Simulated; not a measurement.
GdO:

```
Gd O
1.0
     2.80181    0.00000    0.00000
     0.00000    2.80181    0.00000
     0.00000    0.00000    2.80181
Gd O
1 1
Direct
  0.00000 0.00000 0.00000
  0.50000 0.50000 0.50000
```

The cell comes from a database or a generator and needn't be the stable form of this composition.

Base run:

```yaml
Program: an electronic-structure code
Functional: r2SCAN
Potentials_or_basis: built-in PAW
Cutoff: 500 eV
Density_cutoff: 2000 eV
k_mesh: 9 × 9 × 9
Occupations: fermi-dirac, width 0.05 eV
Spin: collinear spin, ferromagnetic start
Starting_moments: "[7.0, 0.0] μB"
Hubbard_terms: Gd f U = 6 eV
```

Its results: band gap on the k mesh none (metal or under the smearing width); pressure 53.6 GPa; net moment 7.60 μB per cell; site moments Gd +7.19; O -0.02 μB.

Task: The run is repeated on the same cell with these changes: hubbard terms from Gd f U = 6 eV to Gd f U = 5 eV. What comes out?

Result: Band gap on the k mesh none (metal or under the smearing width); pressure 53.2 GPa; net moment 7.60 μB per cell; site moments Gd +7.18; O -0.01 μB.

Caveats: the magnetic or orbital state may not be the lowest; the pressure on the cell as given is tens of GPa; spin-orbit coupling is left out, which moves the levels of the heavy elements; a cell with one magnetic atom can't hold antiferromagnetic order, which such compounds often take; the PAW data sets come from PBE, with cores solved anew for the run's functional, which leaves a small shift of forces and pressure.

Not every run made on this cell is shown here.

Timing: of two timed runs behind this (inputs of 2 atoms), the shorter needed 7.9 s of wall time and the longer 8.1 s, on 2 threads of Arm Neoverse V2. Launch command: `dft run input.yaml --threads 2 --pin off --max-ram 5632MiB --backend cpu --events-out ev --progress --plain --runs-dir out`. The hosts were shared, and the program was a development build.
